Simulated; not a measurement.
# BClFH5O: a reaction over two bond lengths

How does the energy of BClFH₅O change over two coordinates at once? A grid of runs gives the map.

Computed with an electronic-structure code. Level: RKS B3LYP-D4/def2-SVP.

### 1 Reference run: BClFH₅O, relaxed

input.yaml

```yaml
crystal:
  periodic: [false, false, false]
  atoms:
    - { symbol: B, position_ang: [-1.413873, -0.341364, -0.308621] }
    - { symbol: Cl, position_ang: [0.188262, -1.789269, -0.114157] }
    - { symbol: H, position_ang: [-1.728507, -0.383213, -1.473266] }
    - { symbol: H, position_ang: [-2.10868, -0.529304, 0.660414] }
    - { symbol: H, position_ang: [0.570221, 1.04168, 0.029042] }
    - { symbol: F, position_ang: [-0.626757, 1.117378, -0.059671] }
    - { symbol: H, position_ang: [1.38654, -0.51631, 0.007479] }
    - { symbol: O, position_ang: [1.783806, 0.680882, 0.146701] }
    - { symbol: H, position_ang: [1.948988, 0.71942, 1.112179] }
basis:
  gaussian: { orbitals: def2-SVP }
hamiltonian:
  xc: { name: B3LYP }
  dispersion: d4
output:
  forces: true
relax:
  f_tol: 0.02
  max_steps: 120
  constraints:
    - { distance: [0, 5] }
    - { distance: [4, 7] }
    - { distance: [1, 6] }
    - { distance: [0, 1] }
    - { distance: [4, 5] }
    - { distance: [6, 7] }
  escape_saddle: false
```

Run with:

```console
$ dft run input.yaml --threads 1 --pin off --max-ram 2560MiB --backend cpu --events-out ev --progress --plain --runs-dir out
```

Output, shortened:

```text
Warning: RAYON_NUM_THREADS=1 ignored (pool sized by the plan → 1); use --threads N
[...]
Functional definition: B3LYP
[...]
899 factors; integrals over basis functions are off by at most 3.9e-4 eV
[...]
mean field -18037.15413392 eV, -662.8531883993 hartree, gradient 2.5e-5 eV, S^2 0.000000; 0 other end points of the search recorded, 0 dependent functions left out
[...]
reference -18037.15435322 eV, -662.8531964584 hartree; 22, 22 occupied and 63, 63 virtual orbitals, 899 factors
relax step   1: F+E_penalty+E_count = -18037.35852278 eV  Δ(F+E_penalty+E_count) = +0.000e0 eV  max|allowed force component| = 4.608e-1 eV/Å  Δτ_max = 0.0000 Å  (25 SCF iters, accepted)
[...]
relax step   2: F+E_penalty+E_count = -18037.36553001 eV  Δ(F+E_penalty+E_count) = -7.007e-3 eV  max|allowed force component| = 1.509e-1 eV/Å  Δτ_max = 0.0157 Å  (31 SCF iters, accepted)
[...]
relax step   3: F+E_penalty+E_count = -18037.36645502 eV  Δ(F+E_penalty+E_count) = -9.250e-4 eV  max|allowed force component| = 1.739e-2 eV/Å  Δτ_max = 0.0096 Å  (25 SCF iters, accepted)
  distance B 0 - F 5 held at 1.676143 Å   reaction = +1.7531e0 eV/Å
  distance H 4 - O 7 held at 1.271537 Å   reaction = +1.9047e0 eV/Å
  distance Cl 1 - H 6 held at 1.752453 Å   reaction = +6.4678e-1 eV/Å
  distance B 0 - Cl 1 held at 2.168198 Å   reaction = +1.1132e0 eV/Å
  distance H 4 - F 5 held at 1.202646 Å   reaction = +5.9710e-1 eV/Å
  distance H 6 - O 7 held at 1.269044 Å   reaction = +2.8448e0 eV/Å
899 factors; integrals over basis functions are off by at most 3.7e-4 eV
[...]
mean field -18037.16208756 eV, -662.8534806903 hartree, gradient 7.3e-6 eV, S^2 0.000000; 1 other end points of the search recorded, 0 dependent functions left out
[...]
reference -18037.16230595 eV, -662.8534887160 hartree; 22, 22 occupied and 63, 63 virtual orbitals, 899 factors
Total energy: -18037.36667341 eV, -662.8609990817 hartree
Atom 0 at    -1.422648    -0.344647    -0.310964 Å, force     1.663414     0.768546     0.365856 eV/Å
Atom 1 at     0.185642    -1.785342    -0.113774 Å, force    -0.374118     1.196963    -0.058522 eV/Å
Atom 2 at    -1.733121    -0.383111    -1.462902 Å, force    -0.002513     0.009804    -0.017169 eV/Å
Atom 3 at    -2.111880    -0.529190     0.645944 Å, force    -0.009202     0.007739     0.016465 eV/Å
Atom 4 at     0.571900     1.048734     0.031547 Å, force     1.214354    -0.514895     0.134272 eV/Å
Atom 5 at    -0.625848     1.108314    -0.059032 Å, force    -0.243422    -1.554857    -0.222781 eV/Å
Atom 6 at     1.392008    -0.520033     0.007728 Å, force     0.429299     2.216447     0.282696 eV/Å
Atom 7 at     1.782200     0.678636     0.154067 Å, force    -2.695205    -2.133776    -0.513296 eV/Å
Atom 8 at     1.961748     0.726539     1.107486 Å, force     0.017394     0.004029     0.012479 eV/Å
Dipole moment:     0.332508     0.202365     0.347019 e Å
```

It took 12 s on 1 thread of Arm Neoverse V2, shared host; peak memory 0.16 GiB.

Step by step:

| step | energy from step 1 (eV) | largest force component (eV/Å) |
| --- | --- | --- |
| 1 | 0.0000 | 0.4608 |
| 2 | -0.0070 | 0.1509 |
| 3 | -0.0079 | 0.0174 |

Close pairs (by a distance rule), those that changed most:

| bond | before (Å) | after (Å) | change (Å) |
| --- | --- | --- | --- |
| B1–H4 | 1.207 | 1.194 | -0.013 |
| B1–H3 | 1.207 | 1.194 | -0.013 |
| O8–H9 | 0.980 | 0.971 | -0.009 |
| H7–O8 | 1.269 | 1.269 | +0.000 |

### 2 Plan of the scan

The axes are (1) distance H5–O8 (bond that forms): 9 values from 0.873 to 2.073 Å; (2) distance H5–F6 (bond that breaks): 9 values from 0.819 to 2.019 Å.

Relaxed at each point: all other coordinates. Energies count from a guessed transition structure relaxed with its forming and breaking bonds held. Points are written as (first, second).

Of the runs on the grid, 3 are shown in the steps below; the others differ only in the two coordinates.

### 3 Grid point (0.962 Å, 2.019 Å)

input.yaml

```yaml
crystal:
  periodic: [false, false, false]
  atoms:
    - { symbol: B, position_ang: [-1.464243, -0.117279, -0.321977] }
    - { symbol: Cl, position_ang: [0.439701, -1.792308, -0.513091] }
    - { symbol: H, position_ang: [-2.113621, -0.581138, -1.220862] }
    - { symbol: H, position_ang: [-1.634054, -0.312848, 0.85523] }
    - { symbol: H, position_ang: [1.046601, 1.167358, 0.07396] }
    - { symbol: F, position_ang: [-0.819882, 1.024605, -0.682496] }
    - { symbol: H, position_ang: [1.198852, -0.76976, -0.040996] }
    - { symbol: O, position_ang: [1.750561, 0.630777, 0.450743] }
    - { symbol: H, position_ang: [1.596087, 0.750497, 1.399591] }
basis:
  gaussian: { orbitals: def2-SVP }
hamiltonian:
  xc: { name: B3LYP }
  dispersion: d4
output:
  forces: true
relax:
  f_tol: 0.02
  max_steps: 50
  escape_saddle: false
  constraints: [{ distance: [4, 7] }, { distance: [4, 5] }]
scf:
  lower_state_search: "off"
```

Run with:

```console
$ dft run input.yaml --threads 1 --pin off --max-ram 2560MiB --backend cpu --events-out ev --progress --plain --runs-dir out
```

Output, shortened:

```text
Warning: RAYON_NUM_THREADS=1 ignored (pool sized by the plan → 1); use --threads N
[...]
[... 1 set-up line as earlier in the session ...]
[...]
893 factors; integrals over basis functions are off by at most 4.4e-4 eV
[...]
mean field -18038.10165278 eV, -662.8880090751 hartree, gradient 5.9e-6 eV, S^2 0.000000; 0 other end points of the search recorded, 0 dependent functions left out
[...]
reference -18038.10187451 eV, -662.8880172236 hartree; 22, 22 occupied and 63, 63 virtual orbitals, 893 factors
relax step   1: F+E_penalty+E_count = -18038.30010073 eV  Δ(F+E_penalty+E_count) = +0.000e0 eV  max|allowed force component| = 4.173e-1 eV/Å  Δτ_max = 0.0000 Å  (13 SCF iters, accepted)
[...]
relax step   6: F+E_penalty+E_count = -18038.33361295 eV  Δ(F+E_penalty+E_count) = -2.280e-3 eV  max|allowed force component| = 5.613e-2 eV/Å  Δτ_max = 0.0349 Å  (20 SCF iters, accepted)
[...]
Atom 0 at    -1.493971    -0.090146    -0.331480 Å, force     0.008509    -0.014597     0.001456 eV/Å
Atom 1 at     0.465782    -1.804855    -0.543946 Å, force     0.004841     0.009497     0.009937 eV/Å
Atom 2 at    -2.161281    -0.606831    -1.187718 Å, force    -0.006324     0.002361    -0.001807 eV/Å
Atom 3 at    -1.618724    -0.298510     0.849255 Å, force     0.000956     0.001578     0.002397 eV/Å
Atom 4 at     1.090996     1.197493     0.041732 Å, force    -0.416097     0.310336    -0.265382 eV/Å
Atom 5 at    -0.785011     1.006118    -0.679609 Å, force     0.036108     0.012886     0.008872 eV/Å
Atom 6 at     1.202927    -0.790209    -0.050460 Å, force    -0.007660    -0.004638    -0.015124 eV/Å
Atom 7 at     1.750359     0.650513     0.479338 Å, force     0.381369    -0.321716     0.256971 eV/Å
Atom 8 at     1.548925     0.736331     1.422988 Å, force    -0.001702     0.004294     0.002681 eV/Å
Dipole moment:     0.143665     0.339143     0.404009 e Å
Checks for a lower state left out: stability, starts, cluster_reference, orbital_swaps, neighbouring_geometries, increment
```

Wall time 17 s (1 thread of Arm Neoverse V2, shared host); peak memory 0.14 GiB.

Energy on the map's scale: −0.97 eV.

### 4 The run at (0.873 Å, 1.171 Å)

input.yaml

```yaml
crystal:
  periodic: [false, false, false]
  atoms:
    - { symbol: B, position_ang: [-1.201207, -0.284577, -0.303901] }
    - { symbol: Cl, position_ang: [0.163044, -1.712104, -0.504664] }
    - { symbol: H, position_ang: [-1.9953, -0.425321, -1.196609] }
    - { symbol: H, position_ang: [-1.578698, -0.331217, 0.84528] }
    - { symbol: H, position_ang: [0.675958, 0.869941, -0.028679] }
    - { symbol: F, position_ang: [-0.395363, 0.969332, -0.490883] }
    - { symbol: H, position_ang: [1.374851, -0.409019, 0.107852] }
    - { symbol: O, position_ang: [1.444882, 0.623087, 0.302904] }
    - { symbol: H, position_ang: [1.511833, 0.69978, 1.268802] }
basis:
  gaussian: { orbitals: def2-SVP }
hamiltonian:
  xc: { name: B3LYP }
  dispersion: d4
output:
  forces: true
relax:
  f_tol: 0.02
  max_steps: 50
  escape_saddle: false
  constraints: [{ distance: [4, 7] }, { distance: [4, 5] }]
scf:
  lower_state_search: "off"
```

Run with:

```console
$ dft run input.yaml --threads 1 --pin off --max-ram 2560MiB --backend cpu --events-out ev --progress --plain --runs-dir out
```

Output:

```text
Warning: RAYON_NUM_THREADS=1 ignored (pool sized by the plan → 1); use --threads N
The last accepted step is kept in <dir> (removed where the run ends without a failure and the disk answers)
Engine: dft, aarch64-unknown-linux-gnu
[... 1 set-up line as earlier in the session ...]
  parameter a0 = 0.2
  parameter ax = 0.72
  parameter ac = 0.81
  exchange = (1 - a0 - ax)*slater_x + ax*b88_x + a0*exact_x
  correlation = (1 - ac)*vwn_rpa_c + ac*lyp_c
these checks for a lower state are left out or cut short: stability, starts, cluster_reference, orbital_swaps, neighbouring_geometries, increment
899 factors; integrals over basis functions are off by at most 3.6e-4 eV
mean field evaluation 1: about -18032.6270 eV, gradient 4.8e1 eV
mean field evaluation 2: about -18030.7443 eV, gradient 6.0e1 eV
mean field evaluation 4: about -18036.6046 eV, gradient 1.2e0 eV
mean field evaluation 8: about -18036.6406 eV, gradient 4.7e-2 eV
mean field evaluation 16: about -18036.6406 eV, gradient 1.6e-6 eV
mean field -18036.64058224 eV, -662.8343157232 hartree, gradient 1.6e-6 eV, S^2 0.000000; 0 other end points of the search recorded, 0 dependent functions left out
the calculation of the forces begins
reference -18036.64079469 eV, -662.8343235307 hartree; 22, 22 occupied and 63, 63 virtual orbitals, 899 factors
relax step   1: F+E_penalty+E_count = -18036.86197350 eV  Δ(F+E_penalty+E_count) = +0.000e0 eV  max|allowed force component| = 3.320e-1 eV/Å  Δτ_max = 0.0000 Å  (14 SCF iters, accepted)
  distance H 4 - O 7 held at 0.873000 Å   reaction = -1.3690e1 eV/Å
  distance H 4 - F 5 held at 1.170999 Å   reaction = -5.1711e0 eV/Å
these checks for a lower state are left out or cut short: stability, starts, cluster_reference, orbital_swaps, neighbouring_geometries, increment
899 factors; integrals over basis functions are off by at most 3.5e-4 eV
mean field -18036.64226010 eV, -662.8343773835 hartree, gradient 1.8e-6 eV, S^2 0.000000; 0 other end points of the search recorded, 0 dependent functions left out
the calculation of the forces begins
reference -18036.64247286 eV, -662.8343852023 hartree; 22, 22 occupied and 63, 63 virtual orbitals, 899 factors
relax step   2: F+E_penalty+E_count = -18036.86329519 eV  Δ(F+E_penalty+E_count) = -1.322e-3 eV  max|allowed force component| = 4.200e-1 eV/Å  Δτ_max = 0.0712 Å  (19 SCF iters, accepted)
  distance H 4 - O 7 held at 0.873000 Å   reaction = -1.3521e1 eV/Å
  distance H 4 - F 5 held at 1.170999 Å   reaction = -5.0804e0 eV/Å
these checks for a lower state are left out or cut short: stability, starts, cluster_reference, orbital_swaps, neighbouring_geometries, increment
899 factors; integrals over basis functions are off by at most 3.5e-4 eV
mean field -18036.65205872 eV, -662.8347374760 hartree, gradient 1.8e-6 eV, S^2 0.000000; 0 other end points of the search recorded, 0 dependent functions left out
the calculation of the forces begins
reference -18036.65227139 eV, -662.8347452914 hartree; 22, 22 occupied and 63, 63 virtual orbitals, 899 factors
relax step   3: F+E_penalty+E_count = -18036.87356654 eV  Δ(F+E_penalty+E_count) = -1.027e-2 eV  max|allowed force component| = 1.713e-1 eV/Å  Δτ_max = 0.0308 Å  (20 SCF iters, accepted)
  distance H 4 - O 7 held at 0.873000 Å   reaction = -1.3456e1 eV/Å
  distance H 4 - F 5 held at 1.170999 Å   reaction = -5.0922e0 eV/Å
these checks for a lower state are left out or cut short: stability, starts, cluster_reference, orbital_swaps, neighbouring_geometries, increment
899 factors; integrals over basis functions are off by at most 3.7e-4 eV
mean field evaluation 32: about -18036.5909 eV, gradient 3.3e0 eV
mean field -18036.65443831 eV, -662.8348249243 hartree, gradient 2.1e-6 eV, S^2 0.000000; 0 other end points of the search recorded, 0 dependent functions left out
the calculation of the forces begins
reference -18036.65465140 eV, -662.8348327552 hartree; 22, 22 occupied and 63, 63 virtual orbitals, 899 factors
relax step   4: F+E_penalty+E_count = -18036.87581149 eV  Δ(F+E_penalty+E_count) = -2.245e-3 eV  max|allowed force component| = 2.926e-1 eV/Å  Δτ_max = 0.0329 Å  (20 SCF iters, accepted)
  distance H 4 - O 7 held at 0.873000 Å   reaction = -1.3209e1 eV/Å
  distance H 4 - F 5 held at 1.170999 Å   reaction = -5.1344e0 eV/Å
these checks for a lower state are left out or cut short: stability, starts, cluster_reference, orbital_swaps, neighbouring_geometries, increment
899 factors; integrals over basis functions are off by at most 3.8e-4 eV
mean field -18036.65784872 eV, -662.8349502547 hartree, gradient 1.9e-6 eV, S^2 0.000000; 0 other end points of the search recorded, 0 dependent functions left out
the calculation of the forces begins
reference -18036.65806162 eV, -662.8349580786 hartree; 22, 22 occupied and 63, 63 virtual orbitals, 899 factors
relax step   5: F+E_penalty+E_count = -18036.87967743 eV  Δ(F+E_penalty+E_count) = -3.866e-3 eV  max|allowed force component| = 1.860e-1 eV/Å  Δτ_max = 0.0222 Å  (20 SCF iters, accepted)
  distance H 4 - O 7 held at 0.873000 Å   reaction = -1.3281e1 eV/Å
  distance H 4 - F 5 held at 1.170999 Å   reaction = -5.1498e0 eV/Å
these checks for a lower state are left out or cut short: stability, starts, cluster_reference, orbital_swaps, neighbouring_geometries, increment
899 factors; integrals over basis functions are off by at most 4.1e-4 eV
mean field -18036.66107654 eV, -662.8350688747 hartree, gradient 1.9e-6 eV, S^2 0.000000; 0 other end points of the search recorded, 0 dependent functions left out
the calculation of the forces begins
reference -18036.66128984 eV, -662.8350767135 hartree; 22, 22 occupied and 63, 63 virtual orbitals, 899 factors
relax step   6: F+E_penalty+E_count = -18036.88243658 eV  Δ(F+E_penalty+E_count) = -2.759e-3 eV  max|allowed force component| = 4.219e-2 eV/Å  Δτ_max = 0.0348 Å  (20 SCF iters, accepted)
  distance H 4 - O 7 held at 0.873000 Å   reaction = -1.3226e1 eV/Å
  distance H 4 - F 5 held at 1.170999 Å   reaction = -5.1516e0 eV/Å
these checks for a lower state are left out or cut short: stability, starts, cluster_reference, orbital_swaps, neighbouring_geometries, increment
899 factors; integrals over basis functions are off by at most 4.0e-4 eV
mean field -18036.66193270 eV, -662.8351003380 hartree, gradient 1.9e-6 eV, S^2 0.000000; 0 other end points of the search recorded, 0 dependent functions left out
the calculation of the forces begins
reference -18036.66214694 eV, -662.8351082113 hartree; 22, 22 occupied and 63, 63 virtual orbitals, 899 factors
relax step   7: F+E_penalty+E_count = -18036.88289291 eV  Δ(F+E_penalty+E_count) = -4.563e-4 eV  max|allowed force component| = 6.517e-2 eV/Å  Δτ_max = 0.0420 Å  (19 SCF iters, accepted)
  distance H 4 - O 7 held at 0.873000 Å   reaction = -1.3212e1 eV/Å
  distance H 4 - F 5 held at 1.170999 Å   reaction = -5.1218e0 eV/Å
these checks for a lower state are left out or cut short: stability, starts, cluster_reference, orbital_swaps, neighbouring_geometries, increment
899 factors; integrals over basis functions are off by at most 4.1e-4 eV
mean field evaluation 64: about -18036.6623 eV, gradient 8.0e-7 eV
mean field -18036.66232020 eV, -662.8351145785 hartree, gradient 1.6e-6 eV, S^2 0.000000; 0 other end points of the search recorded, 0 dependent functions left out
the calculation of the forces begins
reference -18036.66253455 eV, -662.8351224559 hartree; 22, 22 occupied and 63, 63 virtual orbitals, 899 factors
relax step   8: F+E_penalty+E_count = -18036.88311744 eV  Δ(F+E_penalty+E_count) = -2.245e-4 eV  max|allowed force component| = 2.435e-2 eV/Å  Δτ_max = 0.0092 Å  (14 SCF iters, accepted)
  distance H 4 - O 7 held at 0.873000 Å   reaction = -1.3213e1 eV/Å
  distance H 4 - F 5 held at 1.170999 Å   reaction = -5.1396e0 eV/Å
these checks for a lower state are left out or cut short: stability, starts, cluster_reference, orbital_swaps, neighbouring_geometries, increment
899 factors; integrals over basis functions are off by at most 4.1e-4 eV
mean field -18036.66239603 eV, -662.8351173654 hartree, gradient 1.3e-6 eV, S^2 0.000000; 0 other end points of the search recorded, 0 dependent functions left out
the calculation of the forces begins
reference -18036.66261047 eV, -662.8351252457 hartree; 22, 22 occupied and 63, 63 virtual orbitals, 899 factors
relax step   9: F+E_penalty+E_count = -18036.88315046 eV  Δ(F+E_penalty+E_count) = -3.303e-5 eV  max|allowed force component| = 2.404e-3 eV/Å  Δτ_max = 0.0048 Å  (13 SCF iters, accepted)
  distance H 4 - O 7 held at 0.873000 Å   reaction = -1.3200e1 eV/Å
  distance H 4 - F 5 held at 1.170999 Å   reaction = -5.1368e0 eV/Å
Total energy: -18036.88336490 eV, -662.8432378213 hartree
Atom 0 at    -1.221207    -0.273848    -0.292484 Å, force    -0.000264    -0.000751    -0.002005 eV/Å
Atom 1 at     0.181628    -1.719389    -0.433549 Å, force     0.000499     0.000018     0.000913 eV/Å
Atom 2 at    -1.932368    -0.404469    -1.254334 Å, force     0.000017     0.000326     0.000543 eV/Å
Atom 3 at    -1.676907    -0.373464     0.823141 Å, force    -0.000684    -0.000114     0.000475 eV/Å
Atom 4 at     0.677579     0.866378     0.000570 Å, force    -7.206467     3.301881    -2.216237 eV/Å
Atom 5 at    -0.420272     0.971571    -0.392998 Å, force    -4.816522     0.462723    -1.726030 eV/Å
Atom 6 at     1.336967    -0.419149     0.069955 Å, force     0.000215    -0.000589    -0.001409 eV/Å
Atom 7 at     1.472691     0.617449     0.261263 Å, force    12.021621    -3.764561     3.941346 eV/Å
Atom 8 at     1.581890     0.734823     1.218536 Å, force     0.001584     0.001067     0.002404 eV/Å
Dipole moment:     0.787305     0.415093     0.565150 e Å
Checks for a lower state left out: stability, starts, cluster_reference, orbital_swaps, neighbouring_geometries, increment
```

It took 23 s on 1 thread of Arm Neoverse V2, shared host; peak memory 0.14 GiB.

The steps of the relaxation:

| step | energy from step 1 (eV) | largest force component (eV/Å) |
| --- | --- | --- |
| 1 | 0.0000 | 0.3320 |
| 2 | -0.0013 | 0.4200 |
| 3 | -0.0116 | 0.1713 |
| 4 | -0.0138 | 0.2926 |
| 5 | -0.0177 | 0.1860 |
| 6 | -0.0205 | 0.0422 |
| 7 | -0.0209 | 0.0652 |
| 8 | -0.0211 | 0.0244 |
| 9 | -0.0212 | 0.0024 |

Close pairs (by a distance rule), those that changed most:

| bond | before (Å) | after (Å) | change (Å) |
| --- | --- | --- | --- |
| B1–Cl2 | 1.985 | 2.019 | +0.034 |
| B1–F6 | 1.502 | 1.484 | -0.018 |
| H7–O8 | 1.053 | 1.063 | +0.010 |
| B1–H4 | 1.210 | 1.209 | -0.001 |
| O8–H9 | 0.971 | 0.971 | -0.001 |
| B1–H3 | 1.203 | 1.203 | +0.000 |
| H5–O8 | 0.873 | 0.873 | +0.000 |
| H5–F6 | 1.171 | 1.171 | +0.000 |

Energy on the map's scale: 0.48 eV.

(Part 1 of 2 ends here.)
